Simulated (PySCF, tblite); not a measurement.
**C₅H₅AlF₃N: geometry, infrared bands and NMR shifts**

Wanted: the infrared bands and NMR shifts of C₅H₅AlF₃N (`C#CC(F)(F)CC#[N+][AlH2-][F]`), by calculation.

Programs: tblite 0.8.0 and PySCF 2.14.0, with density-fitted response routines of our own. Each step states its level of theory. These are calculated values for one molecule in the gas phase, unless marked as measured. Atoms are numbered from 0 throughout.

### 1 Starting geometry

15 atoms, charge 0, multiplicity 1; geometry from: force field or distance geometry start.

Bonds of the start (Å): C0–C1 1.20, C1–C2 1.48, C2–F3 1.41, C2–F4 1.39, C2–C5 1.50, C5–C6 1.48, C6–N7 1.17, N7–Al8 1.88, Al8–F9 1.79, C0–H10 1.06, C5–H11 1.12, C5–H12 1.10, Al8–H13 1.59, Al8–H14 1.60.

### 2 Relaxing the molecule with GFN2-xTB

What the job is given:

```
{"job": {"kind": "relax", "xc": "GFN2-xTB", "basis": "xTB"}, "charge": 0, "multiplicity": 1}
C     -2.362400     1.536600    -0.244800
C     -2.094800     0.380200    -0.436500
C     -1.759400    -1.042700    -0.646800
F     -1.163200    -1.177600    -1.914000
F     -2.915200    -1.817000    -0.550300
C     -0.707500    -1.440200     0.343200
C      0.476800    -0.581600     0.104900
N      1.421100     0.078200    -0.073900
Al     2.958800     1.115200    -0.363300
F      4.395400     0.058100    -0.535800
H     -2.632200     2.551600    -0.092900
H     -1.143500    -1.255900     1.355400
H     -0.452000    -2.509100     0.316200
H      2.737500     2.010800    -1.656700
H      3.236300     2.101500     0.867700
```

Run with:

```bash
> OMP_NUM_THREADS=1 python probes_run.py task.json out
```

One launch serves the whole session: the jobs run in the order shown.

Log:

```text
step      E/eV     max force
  0    -854.86973    3.760
  1    -855.19218    6.035
  2    -855.32394    5.393
  3    -855.56387    0.749
  4    -855.60478    0.927
  5    -855.60800    2.509
  6    -855.65349    0.429
  7    -855.66289    0.297
  8    -855.68068    0.338
  9    -855.68691    0.262
 10    -855.69419    0.197
 11    -855.70227    0.289
 12    -855.71177    0.321
 13    -855.71988    0.260
 14    -855.72562    0.181
 15    -855.72908    0.156
 16    -855.73180    0.119
 17    -855.73390    0.108
 18    -855.73561    0.106
 19    -855.73731    0.127
 20    -855.73878    0.116
 21    -855.73968    0.085
 22    -855.74018    0.075
 23    -855.74066    0.075
 24    -855.74123    0.065
 25    -855.74171    0.056
 26    -855.74201    0.047
 27    -855.74231    0.060
 28    -855.74280    0.091
 29    -855.74366    0.116
 30    -855.74477    0.119
 31    -855.74563    0.066
 32    -855.74600    0.050
 33    -855.74618    0.044
 34    -855.74645    0.056
 35    -855.74679    0.061
 36    -855.74713    0.047
 37    -855.74739    0.047
 38    -855.74761    0.040
 39    -855.74782    0.036
 40    -855.74803    0.035
 41    -855.74821    0.039
 42    -855.74839    0.042
 43    -855.74859    0.039
 44    -855.74881    0.052
 45    -855.74901    0.050
 46    -855.74915    0.035
 47    -855.74926    0.037
 48    -855.74938    0.034
 49    -855.74952    0.045
 50    -855.74964    0.034
 51    -855.74970    0.016
 52    -855.74974    0.015
 53    -855.74979    0.024
 54    -855.74985    0.033
 55    -855.74993    0.030
 56    -855.75002    0.028
 57    -855.75012    0.027
 58    -855.75025    0.043
 59    -855.75045    0.062
 60    -855.75068    0.058
 61    -855.75085    0.028
 62    -855.75093    0.021
 63    -855.75099    0.018
 64    -855.75105    0.023
 65    -855.75113    0.024
 66    -855.75120    0.027
 67    -855.75126    0.029
 68    -855.75132    0.027
 69    -855.75140    0.024
 70    -855.75148    0.025
 71    -855.75157    0.029
 72    -855.75170    0.031
 73    -855.75189    0.046
 74    -855.75215    0.049
 75    -855.75245    0.054
 76    -855.75276    0.064
 77    -855.75307    0.064
 78    -855.75338    0.047
 79    -855.75364    0.052
 80    -855.75376    0.067
 81    -855.75388    0.031
 82    -855.75397    0.024
 83    -855.75422    0.037
 84    -855.75436    0.037
 85    -855.75448    0.031
 86    -855.75455    0.021
 87    -855.75462    0.017
 88    -855.75469    0.022
 89    -855.75474    0.016
 90    -855.75478    0.021
 91    -855.75482    0.016
 92    -855.75488    0.022
 93    -855.75497    0.034
 94    -855.75507    0.034
 95    -855.75516    0.029
 96    -855.75524    0.029
 97    -855.75533    0.037
 98    -855.75543    0.045
 99    -855.75553    0.032
100    -855.75565    0.030
101    -855.75579    0.055
102    -855.75595    0.061
103    -855.75611    0.068
104    -855.75623    0.033
105    -855.75637    0.042
106    -855.75660    0.121
107    -855.75706    0.123
108    -855.75759    0.142
109    -855.75880    0.291
110    -855.75878    0.285
111    -855.76023    0.160
112    -855.76093    0.163
113    -855.76159    0.123
114    -855.76261    0.084
115    -855.76347    0.089
116    -855.76484    0.115
117    -855.76644    0.087
118    -855.76648    0.102
119    -855.76725    0.140
120    -855.76751    0.055
121    -855.76787    0.042
122    -855.76824    0.040
123    -855.76844    0.058
124    -855.76864    0.058
125    -855.76878    0.045
126    -855.76889    0.024
127    -855.76896    0.021
128    -855.76902    0.017
129    -855.76907    0.016
130    -855.76912    0.010
131    -855.76914    0.009
```

The steps of the relaxation: (not every step is listed)

```
step  energy from step 0 (eV)  largest force (eV/Å)
   0                   0.0000                3.7604
   1                  -0.3225                6.0349
   2                  -0.4542                5.3926
   3                  -0.6941                0.7489
   4                  -0.7351                0.9270
   5                  -0.7383                2.5089
   6                  -0.7838                0.4286
   7                  -0.7932                0.2969
   8                  -0.8110                0.3378
  19                  -0.8676                0.1269
  30                  -0.8750                0.1189
  41                  -0.8785                0.0395
  52                  -0.8800                0.0151
  63                  -0.8813                0.0184
  74                  -0.8824                0.0485
  85                  -0.8847                0.0310
  96                  -0.8855                0.0291
 107                  -0.8873                0.1226
 118                  -0.8967                0.1021
 126                  -0.8992                0.0236
 127                  -0.8992                0.0213
 128                  -0.8993                0.0172
 129                  -0.8993                0.0163
 130                  -0.8994                0.0103
 131                  -0.8994                0.0088
```

Close pairs (by a distance rule), those that changed most:

```
   bond  before (Å)  after (Å)  change (Å)
 N7–Al8       1.877      2.027      +0.150
 Al8–F9       1.792      1.659      -0.133
Al8–H14       1.602      1.535      -0.067
  C5–C6       1.482      1.428      -0.054
  C2–C5       1.498      1.551      +0.053
  C2–F3       1.407      1.355      -0.052
Al8–H13       1.589      1.549      -0.039
  C2–F4       1.395      1.363      -0.031
```

The final coordinates are the input of the step that follows.

### 3 Infrared spectrum with GFN2-xTB

What the job is given:

```
{"job": {"kind": "ir", "xc": "GFN2-xTB", "basis": "xTB"}, "charge": 0, "multiplicity": 1}
C     -2.262691     1.607823    -0.342853
C     -1.969613     0.457856    -0.492483
C     -1.628764    -0.943161    -0.693656
F     -1.175724    -1.161570    -1.952261
F     -2.731856    -1.733888    -0.564563
C     -0.572795    -1.443105     0.326720
C      0.514868    -0.523820     0.435936
N      1.361831     0.240529     0.533722
Al     2.914659     1.185660    -0.362889
F      3.834694    -0.174509    -0.599983
H     -2.509795     2.619379    -0.205929
H     -1.062333    -1.561964     1.298846
H     -0.198506    -2.415863    -0.011730
H      2.083388     1.657754    -1.581967
H      3.398224     2.196870     0.685524
```

Log:

```text
mode    cm-1     km/mol
  1     -18.5      0.52
  2      16.1      1.22
  3      36.3      4.27
  4      50.8      4.94
  5     109.3      2.45
  6     149.1      0.29
  7     156.0      0.36
  8     178.0      6.84
  9     257.9      7.15
 10     332.4      0.50
 11     353.7     20.20
 12     360.1      1.91
 13     377.5      1.68
 14     435.2     11.11
 15     442.0    112.55
 16     467.3     15.58
 17     506.2      3.45
 18     588.9      5.27
 19     640.1    601.16
 20     689.6     16.13
 21     691.6     18.66
 22     716.1     81.64
 23     744.1      7.16
 24     831.8    355.66
 25     860.9      9.81
 26     999.2    166.50
 27    1016.4     34.19
 28    1048.8    153.78
 29    1077.8     58.28
 30    1180.2    105.67
 31    1260.5     87.39
 32    1367.8     35.37
 33    1762.6    327.85
 34    1837.6    249.55
 35    2281.7     15.89
 36    2379.5    227.10
 37    2955.0      5.26
 38    2964.2      4.21
 39    3386.5     30.18
```

Hardware: 1 thread of Intel Xeon Platinum 8375C at 2.90GHz, shared host.

The strongest bands and the atoms that carry them (share of the mass-weighted mode):

```
cm⁻¹  km/mol                                  atoms
 442   112.5           H14 38 %, H13 38 %, Al8 14 %
 640   601.2           H13 46 %, H14 39 %, Al8 11 %
 832   355.7  H13 34 %, H14 33 %, Al8 22 %, F9 10 %
 999   166.5             C2 51 %, F4 13 %, H12 10 %
1049   153.8                      C2 51 %, H12 22 %
1763   327.9                               H13 94 %
1838   249.6                               H14 95 %
2380   227.1                       C6 60 %, N7 39 %
```

### 4 Nuclear shieldings: PBE0/pcSseg-1

Same as in step 3 but for these lines:

```diff
@@ -1,2 +1,2 @@
-{"job": {"kind": "ir", "xc": "GFN2-xTB", "basis": "xTB"}, "charge": 0, "multiplicity": 1}
+{"job": {"kind": "nmr", "xc": "PBE0", "basis": "pcSseg-1"}, "charge": 0, "multiplicity": 1}
 C     -2.262691     1.607823    -0.342853
```

Method: GIAO PBE0/pcSseg-1 NMR shielding, non-relativistic, gas phase.

Log:

```text
coarse grid: 14480 points
cycle   1  E = -789.1843369480  dE =  1.345e+00  |g| = 1.051e+00  |ddm| = 3.687e+00
cycle   2  E = -788.7607918017  dE =  4.235e-01  |g| = 1.887e+00  |ddm| = 2.013e+00
cycle   3  E = -789.3698715758  dE = -6.091e-01  |g| = 3.153e-01  |ddm| = 1.325e+00
cycle   4  E = -789.3887296454  dE = -1.886e-02  |g| = 1.180e-01  |ddm| = 2.403e-01
cycle   5  E = -789.3915567654  dE = -2.827e-03  |g| = 2.966e-02  |ddm| = 8.269e-02
cycle   6  E = -789.3917210981  dE = -1.643e-04  |g| = 5.629e-03  |ddm| = 2.522e-02
cycle   7  E = -789.3917252384  dE = -4.140e-06  |g| = 3.247e-03  |ddm| = 5.514e-03
cycle   8  E = -789.3917273394  dE = -2.101e-06  |g| = 8.141e-04  |ddm| = 2.300e-03
final grid: 140600 points
cycle   9  E = -789.4706954946  dE = -5.129e-05  |g| = 6.658e-03  |ddm| = 3.993e-02
cycle  10  E = -789.4706880432  dE =  7.451e-06  |g| = 9.612e-03  |ddm| = 1.237e-02
cycle  11  E = -789.4707042416  dE = -1.620e-05  |g| = 1.663e-03  |ddm| = 6.832e-03
cycle  12  E = -789.4707047567  dE = -5.151e-07  |g| = 7.414e-04  |ddm| = 1.427e-03
cycle  13  E = -789.4707048832  dE = -1.266e-07  |g| = 1.780e-04  |ddm| = 5.666e-04
cycle  14  E = -789.4707048878  dE = -4.597e-09  |g| = 9.927e-05  |ddm| = 1.462e-04
cycle  15  E = -789.4707048898  dE = -2.007e-09  |g| = 1.792e-05  |ddm| = 6.380e-05
cycle  16  E = -789.4707048899  dE = -6.276e-11  |g| = 4.459e-06  |ddm| = 1.362e-05
converged SCF energy = -789.4707048899

GIAO shielding tensors (ppm)
atom      isotropic    diamagn.    paramagn.     s11        s22        s33       span
  0 C       94.957     258.019    -163.062     27.177     29.137    228.557    201.380
  1 C      110.272     264.659    -154.387     14.762     16.517    299.537    284.775
  2 C       71.613     240.596    -168.982     58.321     67.103     89.415     31.094
  3 F      260.872     473.617    -212.745    163.637    290.156    328.824    165.187
  4 F      262.645     466.997    -204.351    147.460    315.378    325.098    177.638
  5 C      154.140     249.868     -95.728    136.487    147.342    178.590     42.103
  6 C       55.642     267.938    -212.296    -48.894    -44.065    259.886    308.780
  7 N       12.465     336.529    -324.064   -145.364   -129.707    312.466    457.830
  8 Al     442.461     794.279    -351.818    370.937    449.123    507.323    136.386
  9 F      369.902     468.945     -99.042    307.320    397.118    405.268     97.949
 10 H       28.954      34.188      -5.234     24.225     24.680     37.956     13.731
 11 H       28.423      27.570       0.853     24.324     27.521     33.422      9.097
 12 H       28.116      27.698       0.418     24.075     27.281     32.991      8.916
 13 H       27.426      31.031      -3.605     24.034     26.878     31.367      7.333
 14 H       28.020      30.015      -1.995     24.846     25.727     33.487      8.641
```

It took 46 s on 1 thread of Intel Xeon Platinum 8375C at 2.90GHz, shared host; peak memory 1 GiB.

The references, computed at this level on geometries of the same kind, shield at (ppm): 1H TMS 31.72, 13C TMS 186.9, 19F CFCl3 170.9, 15N NH3 267.7, 27Al AlH4- 490.0. Their shielding less the atom's gives the shift. The references are single molecules in the gas phase, so shifts against H2O, NH3, PH3, H3PO4 or CFCl3 are not on the usual liquid scales and can be off by tens of ppm. Shifts against hydride references such as AlH4− lie on their own scale. Atoms listed in one row are averaged.

```
   atoms                                             environment  σ (ppm)  δ (ppm)
      C6                                   nitrilium-type carbon     55.6    131.3
      C2  propargylic fully substituted sp3 carbon bonded to 2 F     71.6    115.3
      C0                                  terminal alkyne carbon     95.0     92.0
      C1                                           alkyne carbon    110.3     76.7
      C5                                  sp3 CH2 α to a nitrile    154.1     32.8
H13, H14                 hydrogen on an aluminium bonded to F, N    27.72     3.99
H11, H12                   hydrogen on an sp3 CH2 α to a nitrile    28.27     3.45
     H10                    hydrogen on a terminal alkyne carbon    28.95     2.76
  F3, F4                                 fluorine of a CF2 group    261.8    -90.8
      F9                                   fluorine bonded to Al    369.9   -199.0
      N7                        donor nitrogen of a Lewis adduct     12.5    255.3
     Al8                           aluminium bonded to F, N, 2 H    442.5     47.5
```

The run also stored atomic charges by several schemes (e):

```
 atoms  Mulliken    IAO  Hirshfeld  ESP fit
    C0     -0.22  -0.13      -0.03    -0.27
    C1      0.18  -0.09      -0.07    -0.14
    C2      0.50   0.58       0.21     0.68
F3, F4     -0.27  -0.28      -0.08    -0.21
    C5     -0.15  -0.33      -0.04    -0.67
    C6      0.32   0.27       0.19     0.57
    N7     -0.43  -0.16      -0.07    -0.39
   Al8      0.97   0.88       0.40     0.96
    F9     -0.54  -0.60      -0.34    -0.48
```

Mayer bond orders: C0–C1 2.50, C1–C2 0.91, C2–F3 0.97, C2–F4 0.93, C2–C5 1.03, C5–C6 1.03, C6–N7 2.69, N7–Al8 0.32, Al8–F9 0.80.

### 5 Results

| quantity | value |
| --- | --- |
| strongest single infrared mode (GFN2-xTB) | 640 cm⁻¹, 601 km/mol |
| zero-point energy (GFN2-xTB) | 50.8 kcal/mol |
| 13C shifts against TMS (PBE0/pcSseg-1) | 131.3, 115.3, 92.0, 76.7, 32.8 ppm |
| 1H shifts against TMS (PBE0/pcSseg-1, means over atoms taken as alike) | 3.99, 3.45, 2.76 ppm |
| 19F shifts against CFCl3 (PBE0/pcSseg-1, means over atoms taken as alike) | -90.8, -199.0 ppm |
| 15N shifts against NH3 (PBE0/pcSseg-1) | 255.3 ppm |
| 27Al shifts against AlH4- (PBE0/pcSseg-1) | 47.5 ppm |

What this shows: The optimisation took 131 steps and gained 0.899 eV; among the close pairs (by a distance rule), N7–Al8 changed most, from 1.877 to 2.027 Å. The lowest mode is slightly imaginary (18i cm⁻¹), a soft motion within the noise of the Hessian, so the minimum is not strictly shown. The strongest single mode, at 640 cm⁻¹, moves mainly H13 and H14. GFN2-xTB is a fitted tight-binding method: band positions and strengths are rough. Its intensities can rank the bands wrongly. At PBE0/pcSseg-1: The widest tensor belongs to N7: span 458 ppm, with a paramagnetic part of -324 ppm.
